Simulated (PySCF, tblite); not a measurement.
# C6H16N2: changes of charge

Wanted: changes of charge for C6H16N2 (`CCN(CC)N(C)C`).

Computed with tblite 0.8.0 and PySCF 2.14.0 and routines of our own; the level stands in each step. Atoms count from 0.

## (1) The system as given

24 atoms, charge 0, multiplicity 1; geometry from: start built from the parent or by distance geometry.

## (2) Geometry optimisation with GFN2-xTB

Job settings and geometry (Å):

```
{"job": {"kind": "relax", "xc": "GFN2-xTB", "basis": "xTB"}, "charge": 0, "multiplicity": 1}
C      0.002500     2.521000     0.534500
C      0.667000     1.189400     0.720600
N      0.203500     0.144800    -0.188100
C      1.025900    -1.041400    -0.233500
C      2.346000    -0.827800    -0.930200
N     -1.245500    -0.113700     0.059300
C     -1.508200    -1.106600     1.087900
C     -1.908300    -0.405300    -1.182700
H     -1.069400     2.475400     0.788800
H      0.436000     3.280500     1.190700
H      0.077800     2.863200    -0.503500
H      1.738100     1.348600     0.580700
H      0.557200     0.864100     1.803900
H      1.234700    -1.427700     0.791700
H      0.512200    -1.844600    -0.755900
H      2.998700    -0.135100    -0.378500
H      2.887500    -1.766400    -1.044700
H      2.176300    -0.433600    -1.949700
H     -1.231900    -2.121500     0.803600
H     -0.982700    -0.872100     2.043700
H     -2.587000    -1.107700     1.337400
H     -1.592900    -1.355600    -1.631400
H     -1.745200     0.399700    -1.898600
H     -3.015900    -0.488100    -1.030800
```

On the command line:

```
OMP_NUM_THREADS=1 python redox_run.py task.json out
```

The driver reads the jobs from task.json and runs them one after another.

Log:

```text
step      E/eV     max force
  0    -729.78033    1.722
  1    -729.91506    0.524
  2    -729.93340    0.351
  3    -729.95387    0.429
  4    -729.97302    0.527
  5    -729.98460    0.323
  6    -729.98984    0.143
  7    -729.99280    0.112
  8    -729.99447    0.090
  9    -729.99572    0.076
 10    -729.99692    0.089
 11    -729.99828    0.106
 12    -729.99994    0.108
 13    -730.00212    0.106
 14    -730.00482    0.110
 15    -730.00759    0.101
 16    -730.00991    0.086
 17    -730.01181    0.091
 18    -730.01353    0.120
 19    -730.01522    0.135
 20    -730.01671    0.100
 21    -730.01788    0.094
 22    -730.01887    0.070
 23    -730.01980    0.076
 24    -730.02063    0.073
 25    -730.02125    0.083
 26    -730.02170    0.073
 27    -730.02211    0.052
 28    -730.02253    0.062
 29    -730.02298    0.045
 30    -730.02343    0.057
 31    -730.02387    0.050
 32    -730.02428    0.072
 33    -730.02466    0.062
 34    -730.02497    0.047
 35    -730.02522    0.035
 36    -730.02543    0.033
 37    -730.02563    0.035
 38    -730.02581    0.045
 39    -730.02598    0.044
 40    -730.02615    0.032
 41    -730.02633    0.040
 42    -730.02654    0.034
 43    -730.02678    0.039
 44    -730.02704    0.035
 45    -730.02733    0.050
 46    -730.02762    0.049
 47    -730.02789    0.034
 48    -730.02809    0.029
 49    -730.02823    0.034
 50    -730.02833    0.027
 51    -730.02841    0.019
 52    -730.02846    0.016
 53    -730.02851    0.018
 54    -730.02856    0.020
 55    -730.02863    0.017
 56    -730.02870    0.016
 57    -730.02876    0.017
 58    -730.02881    0.022
 59    -730.02886    0.023
 60    -730.02892    0.020
 61    -730.02897    0.015
 62    -730.02902    0.014
 63    -730.02907    0.020
 64    -730.02912    0.020
 65    -730.02918    0.018
 66    -730.02925    0.018
 67    -730.02934    0.022
 68    -730.02945    0.026
 69    -730.02958    0.024
 70    -730.02967    0.019
 71    -730.02974    0.016
 72    -730.02980    0.018
 73    -730.02987    0.021
 74    -730.02994    0.019
 75    -730.03001    0.019
 76    -730.03008    0.022
 77    -730.03017    0.023
 78    -730.03025    0.021
 79    -730.03032    0.017
 80    -730.03038    0.017
 81    -730.03042    0.016
 82    -730.03046    0.012
 83    -730.03049    0.011
 84    -730.03052    0.010
```

Relaxation path: (not every step is listed)

```tsv
step	energy from step 0 (eV)	largest force (eV/Å)
0	0.0000	1.7225
1	-0.1347	0.5236
2	-0.1531	0.3507
3	-0.1735	0.4287
4	-0.1927	0.5269
5	-0.2043	0.3225
6	-0.2095	0.1435
7	-0.2125	0.1122
8	-0.2141	0.0903
15	-0.2273	0.1008
22	-0.2385	0.0703
29	-0.2426	0.0446
36	-0.2451	0.0333
43	-0.2464	0.0385
50	-0.2480	0.0272
57	-0.2484	0.0168
64	-0.2488	0.0198
71	-0.2494	0.0157
78	-0.2499	0.0213
79	-0.2500	0.0175
80	-0.2500	0.0172
81	-0.2501	0.0164
82	-0.2501	0.0121
83	-0.2502	0.0112
84	-0.2502	0.0101
```

Close pairs (by a distance rule), those that changed most:

```tsv
bond	before (Å)	after (Å)	change (Å)
N2–N5	1.493	1.411	-0.082
C1–H12	1.136	1.104	-0.032
C7–H23	1.121	1.090	-0.031
C6–H19	1.116	1.089	-0.027
C0–C1	1.500	1.522	+0.023
C4–H17	1.106	1.087	-0.020
C3–C4	1.508	1.526	+0.018
C6–H20	1.107	1.090	-0.017
```

The next job starts from the end point, and lists it.

## (3) Infrared spectrum with GFN2-xTB

Job settings and geometry (Å):

```
{"job": {"kind": "ir", "xc": "GFN2-xTB", "basis": "xTB"}, "charge": 0, "multiplicity": 1}
C     -0.064161     2.459910     0.568571
C      0.669326     1.148848     0.815300
N      0.211365     0.129855    -0.112278
C      1.068716    -1.047669    -0.167495
C      2.290852    -0.797703    -1.045828
N     -1.168441    -0.112456     0.053744
C     -1.544018    -1.040481     1.104437
C     -1.800785    -0.425052    -1.208101
H     -1.130821     2.315889     0.711187
H      0.290419     3.224554     1.255407
H      0.105985     2.790884    -0.452016
H      1.737974     1.288786     0.645261
H      0.535362     0.841665     1.867697
H      1.393165    -1.373961     0.835374
H      0.487703    -1.858067    -0.614613
H      2.961143    -0.072872    -0.591958
H      2.837592    -1.726779    -1.190399
H      1.977722    -0.418167    -2.014549
H     -1.356272    -2.095149     0.851391
H     -0.999224    -0.796950     2.015041
H     -2.609612    -0.919260     1.297917
H     -1.603117    -1.449593    -1.558658
H     -1.436461     0.276893    -1.953810
H     -2.877881    -0.303594    -1.096512
```

Log:

```text
mode    cm-1     km/mol
  1      57.0      0.20
  2      72.8      0.13
  3     110.6      0.28
  4     171.6      1.42
  5     183.2      0.18
  6     195.0      0.34
  7     210.3      0.29
  8     218.9      0.74
  9     264.3      0.41
 10     289.9      2.10
 11     333.1      0.08
 12     388.6      5.10
 13     454.5      5.63
 14     498.0      3.70
 15     529.6      9.32
 16     761.5     12.07
 17     821.2      6.89
 18     833.9      2.95
 19     919.0      5.11
 20     980.5      3.01
 21    1005.5      9.29
 22    1030.5      5.58
 23    1067.8      1.66
 24    1076.0      5.10
 25    1085.5      5.64
 26    1093.7      1.29
 27    1120.1     25.57
 28    1139.9     11.04
 29    1169.5      2.03
 30    1200.5     14.23
 31    1211.5      1.99
 32    1246.0      5.43
 33    1270.5      2.95
 34    1283.5     10.79
 35    1344.9      8.22
 36    1353.0      5.70
 37    1397.0      5.33
 38    1401.4      2.87
 39    1405.6      5.29
 40    1413.0      0.12
 41    1470.3      2.16
 42    1476.2      2.71
 43    1480.4      2.48
 44    1481.4      2.26
 45    1487.4      6.09
 46    1492.8      0.63
 47    1494.1      2.79
 48    1500.5      1.99
 49    1502.2      3.39
 50    1503.4      1.69
 51    2805.3     61.33
 52    2821.9    123.46
 53    2849.0     33.12
 54    2857.0    160.64
 55    2969.2     36.60
 56    2984.9     35.16
 57    3000.8      2.03
 58    3005.5     81.99
 59    3022.7     33.05
 60    3030.9     45.77
 61    3035.8     42.23
 62    3043.2     37.22
 63    3044.2     19.76
 64    3049.6      0.85
 65    3051.0     67.11
 66    3061.0     22.06
ZPE 569.000  H(298)-E 600.402  G(298)-E 476.925 kJ/mol  S 414.15 J/(mol K)
```

The strongest bands and the atoms that carry them (share of the mass-weighted mode):

```tsv
cm⁻¹	km/mol	atoms
2805	61.3	H12 87 %
2822	123.5	H13 86 %
2857	160.6	H18 62 %, H21 30 %
3006	82.0	H20 50 %, H23 43 %
3031	45.8	H16 89 %
3036	42.2	H9 93 %
3043	37.2	H15 66 %, H22 16 %
3051	67.1	H17 44 %, H10 43 %
```

## (4) Relaxing the molecule at PBE0-D3(BJ)/def2-SVP

The job, as its differences from that of step 3:

```diff
@@ -1,2 +1,2 @@
-{"job": {"kind": "ir", "xc": "GFN2-xTB", "basis": "xTB"}, "charge": 0, "multiplicity": 1}
+{"job": {"xc": "PBE0", "basis": "def2-SVP", "d3": "d3bj", "grid": 1, "kind": "geom"}, "charge": 0, "multiplicity": 1}
 C     -0.064161     2.459910     0.568571
```

Log:

```text
step   0  E = -347.07351453  max force = 0.012705
step   1  E = -347.07616459  max force = 0.002497
step   2  E = -347.07626635  max force = 0.000452
step   3  E = -347.07628485  max force = 0.000279
step   4  E = -347.07628195  max force = 0.000141
step   5  E = -347.07627680  max force = 0.000046
step   6  E = -347.07627950  max force = 0.000031
optimisation converged
```

Run time: 1.7 min. Hardware: 1 thread of Arm Neoverse V2, shared host; peak memory 0.93 GiB.

Along the way:

```tsv
step	energy from step 0 (eV)	largest force component (eV/Å)
0	0.0000	0.6533
1	-0.0721	0.1284
2	-0.0749	0.0232
3	-0.0754	0.0143
4	-0.0753	0.0073
5	-0.0752	0.0024
6	-0.0752	0.0016
```

Close pairs (by a distance rule), those that changed most:

```tsv
bond	before (Å)	after (Å)	change (Å)
C0–H10	1.086	1.101	+0.014
C4–H15	1.087	1.101	+0.014
C4–H17	1.087	1.100	+0.014
C0–H8	1.086	1.099	+0.013
C0–H9	1.087	1.100	+0.013
C4–H16	1.088	1.101	+0.013
C7–H21	1.101	1.114	+0.013
C7–H23	1.090	1.102	+0.012
```

The next job starts from the end point, and lists it.

```tsv
at the end point	value
point group (found at 0.08 Å tolerance)	C1
rotational constants (GHz, main isotopes)	2.025, 1.739, 1.234
dipole moment (D)	0.93
```

## (5) Single point (C6H16N2): wB97X-D3(BJ)/ma-def2-SVP

Geometry: PBE0-D3(BJ)/def2-SVP.

Job settings and geometry (Å):

```
{"job": {"kind": "sp", "xc": "wB97X", "basis": "ma-def2-SVP", "d3": "d3bj", "grid": 2}, "charge": 0, "multiplicity": 1}
C      0.038269     2.487038     0.525156
C      0.681289     1.139298     0.780386
N      0.192011     0.115624    -0.118729
C      1.018615    -1.078396    -0.189377
C      2.280977    -0.869918    -1.007473
N     -1.180072    -0.109730     0.055163
C     -1.547073    -1.010785     1.122051
C     -1.851594    -0.369659    -1.188808
H     -1.052118     2.413241     0.641163
H      0.416416     3.243217     1.229628
H      0.249383     2.825460    -0.500627
H      1.769832     1.212238     0.632392
H      0.541993     0.847621     1.847043
H      1.282643    -1.465777     0.819922
H      0.416134    -1.864794    -0.671090
H      2.951246    -0.124988    -0.552492
H      2.847617    -1.809588    -1.094017
H      2.026146    -0.518013    -2.018184
H     -1.336815    -2.081271     0.908215
H     -1.015599    -0.736964     2.045945
H     -2.625667    -0.918754     1.322448
H     -1.599866    -1.356529    -1.639590
H     -1.586655     0.413541    -1.911958
H     -2.941526    -0.351875    -1.029897
```

Log:

```text
coarse grid: 18560 points
cycle   1  E = -347.6141954165  dE =  9.966e-01  |g| = 2.977e-01  |ddm| = 5.768e+00
cycle   2  E = -347.6381705376  dE = -2.398e-02  |g| = 1.144e-01  |ddm| = 8.402e-01
cycle   3  E = -347.6409935451  dE = -2.823e-03  |g| = 3.942e-02  |ddm| = 5.746e-01
cycle   4  E = -347.6414227481  dE = -4.292e-04  |g| = 8.025e-03  |ddm| = 1.003e-01
cycle   5  E = -347.6414438996  dE = -2.115e-05  |g| = 1.992e-03  |ddm| = 3.111e-02
cycle   6  E = -347.6414454821  dE = -1.583e-06  |g| = 8.203e-04  |ddm| = 1.384e-02
final grid: 175184 points
cycle   7  E = -347.6731556221  dE = -2.764e-05  |g| = 2.828e-03  |ddm| = 1.092e-01
cycle   8  E = -347.6731570333  dE = -1.411e-06  |g| = 1.847e-03  |ddm| = 2.533e-02
cycle   9  E = -347.6731578884  dE = -8.551e-07  |g| = 2.201e-04  |ddm| = 3.669e-03
cycle  10  E = -347.6731579015  dE = -1.311e-08  |g| = 1.481e-04  |ddm| = 3.276e-03
cycle  11  E = -347.6731579064  dE = -4.846e-09  |g| = 1.500e-05  |ddm| = 5.542e-04
converged SCF energy = -347.6731579064
```

It took 15 s on 1 thread of Arm Neoverse V2, shared host; peak memory 1.1 GiB.

## (6) Single point (C6H16N2+ (doublet)): wB97X-D3(BJ)/ma-def2-SVP

Geometry: PBE0-D3(BJ)/def2-SVP, that of another charge or spin state.

The job, as its differences from that of step 5:

```diff
@@ -1,2 +1,2 @@
-{"job": {"kind": "sp", "xc": "wB97X", "basis": "ma-def2-SVP", "d3": "d3bj", "grid": 2}, "charge": 0, "multiplicity": 1}
+{"job": {"kind": "sp", "xc": "wB97X", "basis": "ma-def2-SVP", "d3": "d3bj", "grid": 2}, "charge": 1, "multiplicity": 2}
 C      0.038269     2.487038     0.525156
```

Log:

```text
final grid: 175184 points
cycle   1  E = -347.3744626696  dE = -7.075e-10  |g| = 1.869e-05  |ddm| = 9.779e-05
converged SCF energy = -347.3744626696
```

Run time: 1.8 min. Hardware: 1 thread of Arm Neoverse V2, shared host; peak memory 1.4 GiB.

## (7) Relaxing the molecule with GFN2-xTB

This step treats C6H16N2+ (doublet), labelled `CC[N+](CC)N(C)C` (the label fixes atoms and charge, not where charge and spin sit).

Job settings and geometry (Å):

```
{"job": {"kind": "relax", "xc": "GFN2-xTB", "basis": "xTB"}, "charge": 1, "multiplicity": 2}
C      0.054500     2.480900     0.519900
C      0.670600     1.148000     0.757400
N      0.209500     0.108000    -0.115500
C      1.016100    -1.063800    -0.210000
C      2.277800    -0.873800    -0.996100
N     -1.191100    -0.111500     0.046400
C     -1.546700    -1.005000     1.111000
C     -1.840100    -0.360600    -1.183800
H     -1.043100     2.406400     0.639900
H      0.407100     3.240500     1.234900
H      0.242500     2.821500    -0.507500
H      1.761400     1.205500     0.632300
H      0.530800     0.850000     1.863600
H      1.290100    -1.467700     0.811000
H      0.408700    -1.847900    -0.670600
H      2.944900    -0.123100    -0.531500
H      2.848800    -1.803400    -1.091000
H      2.022600    -0.529400    -2.021700
H     -1.338900    -2.075400     0.916600
H     -1.006300    -0.734100     2.054800
H     -2.633200    -0.906200     1.327600
H     -1.602800    -1.351600    -1.640300
H     -1.575300     0.428700    -1.890100
H     -2.955500    -0.366300    -1.034900
```

Log:

```text
step      E/eV     max force
  0    -717.48226    1.834
  1    -717.69525    0.904
  2    -717.74674    0.608
  3    -717.77905    0.555
  4    -717.80169    0.532
  5    -717.82242    0.339
  6    -717.83943    0.320
  7    -717.85779    0.331
  8    -717.87252    0.288
  9    -717.88598    0.261
 10    -717.90034    0.318
 11    -717.91769    0.388
 12    -717.93779    0.442
 13    -717.96095    0.364
 14    -717.98594    0.303
 15    -718.01017    0.304
 16    -718.03306    0.330
 17    -718.05527    0.293
 18    -718.07511    0.259
 19    -718.09106    0.245
 20    -718.10664    0.226
 21    -718.12531    0.297
 22    -718.14540    0.306
 23    -718.16384    0.274
 24    -718.18032    0.298
 25    -718.19766    0.290
 26    -718.21522    0.308
 27    -718.22618    0.277
 28    -718.23474    0.417
 29    -718.24498    0.190
 30    -718.26077    0.229
 31    -718.27770    0.481
 32    -718.30261    0.603
 33    -718.32564    0.493
 34    -718.34392    0.246
 35    -718.35663    0.181
 36    -718.36582    0.163
 37    -718.37188    0.273
 38    -718.37662    0.177
 39    -718.38127    0.143
 40    -718.38673    0.129
 41    -718.39058    0.118
 42    -718.39807    0.164
 43    -718.40493    0.164
 44    -718.41221    0.150
 45    -718.41911    0.179
 46    -718.42672    0.173
 47    -718.43506    0.183
 48    -718.44321    0.188
 49    -718.44915    0.190
 50    -718.45507    0.243
 51    -718.46245    0.194
 52    -718.47942    0.200
 53    -718.48543    0.165
 54    -718.49305    0.137
 55    -718.49833    0.136
 56    -718.50358    0.114
 57    -718.50816    0.135
 58    -718.51164    0.114
 59    -718.51447    0.097
 60    -718.51638    0.100
 61    -718.51835    0.097
 62    -718.52050    0.093
 63    -718.52255    0.080
 64    -718.52428    0.084
 65    -718.52607    0.081
 66    -718.52795    0.091
 67    -718.52960    0.079
 68    -718.53064    0.070
 69    -718.53129    0.066
 70    -718.53190    0.059
 71    -718.53270    0.075
 72    -718.53364    0.082
 73    -718.53454    0.086
 74    -718.53535    0.061
 75    -718.53629    0.064
 76    -718.53754    0.073
 77    -718.53902    0.082
 78    -718.54024    0.072
 79    -718.54111    0.068
 80    -718.54185    0.075
 81    -718.54296    0.075
 82    -718.54445    0.079
 83    -718.54604    0.095
 84    -718.54754    0.110
 85    -718.54907    0.111
 86    -718.55069    0.092
 87    -718.55215    0.071
 88    -718.55320    0.058
 89    -718.55391    0.048
 90    -718.55443    0.047
 91    -718.55493    0.052
 92    -718.55530    0.044
 93    -718.55553    0.026
 94    -718.55566    0.022
 95    -718.55584    0.021
 96    -718.55603    0.026
 97    -718.55621    0.025
 98    -718.55635    0.019
 99    -718.55646    0.022
100    -718.55655    0.019
101    -718.55664    0.017
102    -718.55671    0.015
103    -718.55676    0.011
104    -718.55679    0.010
```

Step by step: (not every step is listed)

```tsv
step	energy from step 0 (eV)	largest force (eV/Å)
0	0.0000	1.8344
1	-0.2130	0.9044
2	-0.2645	0.6076
3	-0.2968	0.5546
4	-0.3194	0.5317
5	-0.3402	0.3393
6	-0.3572	0.3203
7	-0.3755	0.3306
8	-0.3903	0.2882
17	-0.5730	0.2932
26	-0.7330	0.3076
35	-0.8744	0.1805
44	-0.9299	0.1499
53	-1.0032	0.1647
62	-1.0382	0.0932
71	-1.0504	0.0751
80	-1.0596	0.0748
89	-1.0716	0.0480
98	-1.0741	0.0192
99	-1.0742	0.0220
100	-1.0743	0.0193
101	-1.0744	0.0171
102	-1.0744	0.0150
103	-1.0745	0.0112
104	-1.0745	0.0099
```

Close pairs (by a distance rule), those that changed most:

```tsv
bond	before (Å)	after (Å)	change (Å)
N2–N5	1.427	1.340	-0.087
C1–H12	1.154	1.095	-0.060
C0–C1	1.487	1.529	+0.041
C3–H13	1.132	1.095	-0.037
C7–H23	1.125	1.090	-0.036
C6–H19	1.121	1.086	-0.035
C3–C4	1.499	1.532	+0.033
C4–H17	1.112	1.087	-0.025
```

The next job starts from the end point, and lists it.

## (8) Vibrational analysis with GFN2-xTB

Job settings and geometry (Å):

```
{"job": {"kind": "ir", "xc": "GFN2-xTB", "basis": "xTB"}, "charge": 1, "multiplicity": 2}
C      0.295420     2.106540     0.757864
C      0.704950     0.717103     1.246399
N      0.264074    -0.338016     0.362575
C      1.256510    -1.077483    -0.376105
C      1.938468    -0.260684    -1.477630
N     -1.040112    -0.484752     0.093159
C     -2.041086    -0.258643     1.096319
C     -1.487068    -1.071081    -1.136495
H     -0.782122     2.238888     0.768906
H      0.731683     2.851711     1.416344
H      0.660827     2.285347    -0.249498
H      1.791211     0.651594     1.301169
H      0.319489     0.556410     2.258134
H      2.017191    -1.398090     0.342676
H      0.800358    -1.972822    -0.798328
H      2.491263     0.575856    -1.059820
H      2.639585    -0.898205    -2.007698
H      1.219349     0.124089    -2.195946
H     -2.738784    -1.098359     1.100798
H     -1.603556    -0.167846     2.086396
H     -2.614613     0.647825     0.882578
H     -1.563441    -2.162047    -1.070796
H     -0.825820    -0.812860    -1.960411
H     -2.481661    -0.684706    -1.358206
```

Log:

```text
mode    cm-1     km/mol
  1     -26.8      0.45
  2      71.6      0.20
  3     100.5      0.40
  4     127.7      0.16
  5     138.6      3.50
  6     180.9      0.76
  7     190.3      0.51
  8     193.6      2.23
  9     212.8      2.45
 10     300.2      0.47
 11     353.2      0.13
 12     407.6      1.12
 13     429.8      2.45
 14     456.5      3.48
 15     504.2      1.98
 16     726.5      0.25
 17     807.8      5.27
 18     824.3      5.66
 19     924.9      9.00
 20     969.8      9.86
 21    1027.4      2.77
 22    1033.6      1.00
 23    1050.8      4.36
 24    1064.9      0.74
 25    1068.3      5.85
 26    1073.5      5.45
 27    1083.1     10.26
 28    1092.6      2.76
 29    1172.8      8.05
 30    1183.3      1.99
 31    1234.4      0.71
 32    1246.4      1.99
 33    1278.6      3.56
 34    1301.4      3.88
 35    1305.9      1.22
 36    1399.3     24.16
 37    1402.0     10.59
 38    1406.7     14.95
 39    1412.5     14.45
 40    1424.2     21.90
 41    1426.5      9.23
 42    1434.3     18.92
 43    1447.7      3.25
 44    1459.5      7.56
 45    1466.2     15.74
 46    1472.3      7.76
 47    1478.7     26.35
 48    1480.0     11.29
 49    1483.1      7.01
 50    1490.8     10.27
 51    2940.0      1.84
 52    2942.9      6.56
 53    2952.6      1.07
 54    2961.2      0.83
 55    2998.6      0.07
 56    3013.6      5.05
 57    3019.8      1.06
 58    3025.4      0.09
 59    3049.5      0.61
 60    3051.2     14.79
 61    3061.8      7.74
 62    3062.6     11.50
 63    3065.1      1.91
 64    3066.9      7.28
 65    3070.5      1.39
 66    3071.6      4.91
ZPE 569.431  H(298)-E 602.033  G(298)-E 473.563 kJ/mol  S 430.89 J/(mol K)
```

Which atoms move in the most intense modes:

```tsv
cm⁻¹	km/mol	atoms
1399	24.2	H22 15 %, H21 13 %, H23 12 %
1407	14.9	H9 15 %, H10 15 %, H19 14 %, H20 14 %
1412	14.4	H16 19 %, H15 16 %, H17 14 %, H21 12 %
1424	21.9	H21 14 %, H22 14 %, H18 11 %, N2 11 %
1434	18.9	H23 22 %, H22 21 %, H14 13 %, H13 11 %
1466	15.7	H18 15 %, H23 12 %, H21 11 %
1479	26.4	H10 20 %, H9 20 %, H16 13 %
3051	14.8	H17 91 %
```

(Part 1 of 2 ends here.)
